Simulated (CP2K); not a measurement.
**MNDOD run of Si2H3SClO (SMILES S[SiH]1O[SiH]1Cl)**

What is the vertical electron affinity of Si2H3SClO at MNDOD? 

The calculation is run with CP2K 2026.2.

1 further run of the same task is left out (it didn't finish).

## Step 1: The system as given

The species is Si2H3SClO (8 atoms), meant as a singlet with charge 0. SMILES: `S[SiH]1O[SiH]1Cl`. Geometry: relaxed at GFN2-xTB. This is one conformer, not always the lowest.

Bond lengths: S1–Si2 2.140 Å, Si2–O3 1.734 Å, Si2–Si4 2.239 Å, O3–Si4 1.671 Å, Si4–Cl5 1.993 Å, S1–H6 1.324 Å, Si2–H7 1.452 Å, Si4–H8 1.447 Å. Some angles: S1–Si2–O3 107.1°, S1–Si2–Si4 120.9°, O3–Si2–Si4 47.7°, Si2–O3–Si4 82.2°, Si2–Si4–O3 50.1°, Si2–Si4–Cl5 121.5°, O3–Si4–Cl5 112.0°, S1–Si2–H7 110.8°, O3–Si2–H7 106.6°, Si4–Si2–H7 126.7°.

## Step 2: Energy and gradient at MNDOD

The input, molecule.inp:

```
&GLOBAL
   PROJECT_NAME molecule
   RUN_TYPE ENERGY_FORCE
   PRINT_LEVEL MEDIUM
&END GLOBAL

&FORCE_EVAL
   METHOD QUICKSTEP
   &DFT
      ! Quickstep
      &QS
         METHOD MNDOD
         EPS_DEFAULT 1.0E-10
         &SE
            &COULOMB
               CUTOFF [angstrom] 50
               RC_RANGE [angstrom] 0
            &END COULOMB
            &EXCHANGE
               CUTOFF [angstrom] 50
               RC_RANGE [angstrom] 0
            &END EXCHANGE
         &END SE
      &END QS
      ! isolated system
      &POISSON
         PERIODIC NONE
         POISSON_SOLVER ANALYTIC
      &END POISSON
      &SCF
         SCF_GUESS ATOMIC
         EPS_SCF 1.0E-06
         MAX_SCF 100
         &DIAGONALIZATION
            ALGORITHM STANDARD
         &END DIAGONALIZATION
         &MIXING
            METHOD DIRECT_P_MIXING
            ALPHA 0.4
         &END MIXING
      &END SCF
      &PRINT
         &MOMENTS
            PERIODIC F
            REFERENCE COM
            MAX_MOMENT 1
         &END MOMENTS
         &MO ON
            ENERGIES T
            OCCUPATION_NUMBERS T
            NDIGITS 6
            &EACH
               QS_SCF 0
            &END EACH
            ADD_LAST NUMERIC
         &END MO
         &HIRSHFELD OFF
         &END HIRSHFELD
      &END PRINT
   &END DFT
   ! atoms, cell and kinds
   &SUBSYS
      ! vacuum box
      &CELL
         ABC 14.4 14.1 14.4
         PERIODIC NONE
      &END CELL
      &COORD
         UNIT bohr
         S     -4.1085481    -0.3426451     2.4017285
         Si    -1.4666164     1.1777718    -0.2548674
         O      1.5335505     0.5909552     0.9265894
         Si     1.7573130    -1.1548494    -1.6942906
         Cl     4.2797383     0.2501808    -4.1134046
         H     -2.4414695    -0.6382928     4.2429832
         H     -1.7224854     3.9035884    -0.4298182
         H      2.1685174    -3.7867277    -1.0789391
      &END COORD
      &TOPOLOGY
         &CENTER_COORDINATES
         &END CENTER_COORDINATES
      &END TOPOLOGY
   &END SUBSYS
   &PRINT
      &FORCES ON
      &END FORCES
   &END PRINT
&END FORCE_EVAL
```

Started as:

```sh
$ OMP_NUM_THREADS=1 cp2k.psmp -i molecule.inp > molecule.out 2>&1
```

Standard output:

```text
CP2K| version string:                                       CP2K version 2026.2
[...]
 GLOBAL| Method name                                                        CP2K
[...]
 GLOBAL| Run type                                                   ENERGY_FORCE
[...]
                             - Atoms:                                          8
[...]
                             - Spherical basis functions:                     43
[...]
 Number of electrons:                                                         30
[...]
     1 P_Mix/Diag. 0.40E+00    0.0     0.73012479       -31.0802239797 -3.11E+01
[...]
    19 DIIS/Diag.  0.13E-06    0.0     0.00000041       -36.4573950515 -2.88E-12
  *** SCF run converged in    19 steps ***
  Core-core repulsion energy [eV]:                           1831.09310852028671
  Core Hamiltonian energy [eV]:                             -1629.31877516476106
  Two-electron integral energy [eV]:                        -2387.66100902467315
  Electronic energy [eV]:                                   -2823.14927967709764
  Total energy [eV]:                                         -992.05617115681082
  Atomic reference energy [eV]:                               989.08596252786276
  Heat of formation [kcal/mol]:                               -68.49464358539267
[...]
 SE_DIPOLE| Moment [Debye]         -0.06219422       0.63846283       1.11084654
 SE_DIPOLE| Derivative [a.u.]       0.00000000       0.00000000       0.00000000
 ENERGY| Total FORCE_EVAL ( QS ) energy [hartree]            -36.457395051512322
 FORCES| Atomic forces [hartree/bohr]
 FORCES|   Atom     x               y               z               |f|
 FORCES|      1  3.98504753E-03  1.02421277E-02 -2.69990783E-02   2.91501632E-02
 FORCES|      2 -5.52156902E-02  1.37184336E-02  9.30477559E-03   5.76502100E-02
 FORCES|      3  4.48839827E-02  3.28655452E-02  8.10237836E-02   9.82831088E-02
 FORCES|      4 -4.86885158E-03 -5.23207344E-02 -3.54743483E-02   6.34002709E-02
 FORCES|      5  1.88282685E-02  5.47198660E-03 -2.27522641E-02   3.00351769E-02
 FORCES|      6  2.95846825E-03 -4.88079278E-03  1.60492198E-02   1.70338524E-02
 FORCES|      7 -5.41906343E-03 -1.19219536E-02 -1.02044624E-02   1.66021167E-02
 FORCES|      8 -5.15216175E-03  6.82538771E-03 -1.09476258E-02   1.38917673E-02
 FORCES| Sum     1.00613962E-16  4.16333634E-17  9.02056208E-17
 FORCES| Total atomic force                                       1.41398586E-16
[...]
```

It took 0.28 s on 1 thread of Arm Neoverse V1, shared host.

## Step 3: The doublet anion

The input, job.inp:

```
&force_eval
 method Quickstep
 &dft
  charge -1
  multiplicity 2
  uks T
  &qs
   method MNDOD
   eps_default 1.0E-10
   &se
    &coulomb
     cutoff [angstrom] 50
     rc_range [angstrom] 0
    &end coulomb
    &exchange
     cutoff [angstrom] 50
     rc_range [angstrom] 0
    &end exchange
   &end se
  &end qs
  ! no periodic images
  &poisson
   periodic NONE
   poisson_solver ANALYTIC
  &end poisson
  &scf
   scf_guess ATOMIC
   eps_scf 1.0E-06
   max_scf 50
   &ot
    minimizer DIIS
    preconditioner FULL_ALL
   &end ot
   &outer_scf
    eps_scf 1.0E-06
    max_scf 10
   &end outer_scf
  &end scf
  ! extra output
  &print
   &moments
    periodic F
    reference COM
    max_moment 1
   &end moments
   &mo_cubes
    nlumo 5
    nhomo -1
    write_cube F
   &end mo_cubes
   &hirshfeld OFF
   &end hirshfeld
  &end print
 &end dft
 ! atoms, cell and kinds
 &subsys
  &cell
   abc 14.4 14.1 14.4
   periodic NONE
  &end cell
  &coord
   UNIT bohr
   S     -4.1085481    -0.3426451     2.4017285
   Si    -1.4666164     1.1777718    -0.2548674
   O      1.5335505     0.5909552     0.9265894
   Si     1.7573130    -1.1548494    -1.6942906
   Cl     4.2797383     0.2501808    -4.1134046
   H     -2.4414695    -0.6382928     4.2429832
   H     -1.7224854     3.9035884    -0.4298182
   H      2.1685174    -3.7867277    -1.0789391
  &end coord
  &topology
   &center_coordinates
   &end center_coordinates
  &end topology
 &end subsys
 &print
  &forces ON
  &end forces
 &end print
&end force_eval

&global
 project_name job
 run_type ENERGY_FORCE
 print_level MEDIUM
&end global
```

Started as:

```sh
$ OMP_NUM_THREADS=1 cp2k.psmp -i job.inp > job.out 2>&1
```

Standard output:

```text
CP2K| version string:                                       CP2K version 2026.2
[...]
 GLOBAL| Method name                                                        CP2K
[...]
 GLOBAL| Run type                                                   ENERGY_FORCE
[...]
                             - Atoms:                                          8
[...]
                             - Spherical basis functions:                     43
[...]
 Number of electrons:                                                         16
[...]
     1 OT DIIS     0.15E+00    0.0     0.10124188       -32.2509321829 -3.23E+01
[...]
     3 OT DIIS     0.15E+00    0.0     0.00000076       -36.5244415982 -3.15E-09
  *** SCF run converged in     3 steps ***
  Core-core repulsion energy [eV]:                           1831.09310852028671
  Core Hamiltonian energy [eV]:                             -1660.63630581582993
  Two-electron integral energy [eV]:                        -2328.67480635761285
  Electronic energy [eV]:                                   -2824.97370899463613
  Total energy [eV]:                                         -993.88060047434965
  Atomic reference energy [eV]:                               989.08596252786276
  Heat of formation [kcal/mol]:                              -110.56698646179902
[...]
 SE_DIPOLE| Moment [Debye]         -1.62422221      -0.02874802      -0.61733441
 SE_DIPOLE| Derivative [a.u.]       0.00000000       0.00000000       0.00000000
 *** WARNING in qs_scf_post_se.F:140 :: Printing of MO cube files not ***
 *** implemented for Semi-Empirical method.                           ***
 ENERGY| Total FORCE_EVAL ( QS ) energy [hartree]            -36.524441598687886
 FORCES| Atomic forces [hartree/bohr]
 FORCES|   Atom     x               y               z               |f|
 FORCES|      1 -2.23777619E-03  7.28144760E-03 -7.69676870E-03   1.08290059E-02
 FORCES|      2 -7.03134330E-02  2.49914588E-02 -1.61892792E-02   7.63586579E-02
 FORCES|      3  4.45030996E-02  3.45745685E-02  8.34829690E-02   1.00724043E-01
 FORCES|      4 -2.67723686E-02 -7.71225604E-02 -4.75648684E-02   9.44831506E-02
 FORCES|      5  4.63704862E-02  1.61981124E-02 -3.43723551E-02   5.99504765E-02
 FORCES|      6  8.43293499E-04 -5.45855668E-03  1.78952064E-02   1.87281979E-02
 FORCES|      7 -3.75997973E-03  1.04193914E-03  4.45114735E-03   5.91910445E-03
 FORCES|      8  1.13666782E-02 -1.50640940E-03 -6.05133609E-06   1.14660664E-02
 FORCES| Sum    -5.89805982E-17  2.35922393E-16  9.67975700E-16
 FORCES| Total atomic force                                       9.98055630E-16
[...]
```

Wall time 1.2 s (1 thread of Arm Neoverse V1, shared host).

## Step 4: What came out

Level: MNDOD.

| quantity | value |
| --- | --- |
| singlet Si2H3SClO: total energy | -36.45740 Eh |
| singlet Si2H3SClO: dipole moment | 1.28 D |
| singlet Si2H3SClO: HOMO energy | -9.75 eV |
| singlet Si2H3SClO: heat of formation at this unrelaxed shape | -68.5 kcal/mol |
| singlet Si2H3SClO: largest force on an atom | 5.054 eV/Å |
| doublet anion: total energy | -36.52444 Eh |
| doublet anion: heat of formation at this unrelaxed shape | -110.6 kcal/mol |
| doublet anion: largest force on an atom | 5.179 eV/Å |
| vertical electron affinity (to the doublet anion) | 1.824 eV |

In words: At fixed nuclei the extra electron is bound by 1.82 eV (42 kcal/mol). The largest force (singlet Si2H3SClO) is 5.05 eV/Å: the shape isn't a stationary point for this species at this level. A minimal valence basis can't be trusted even for the sign of an electron affinity.
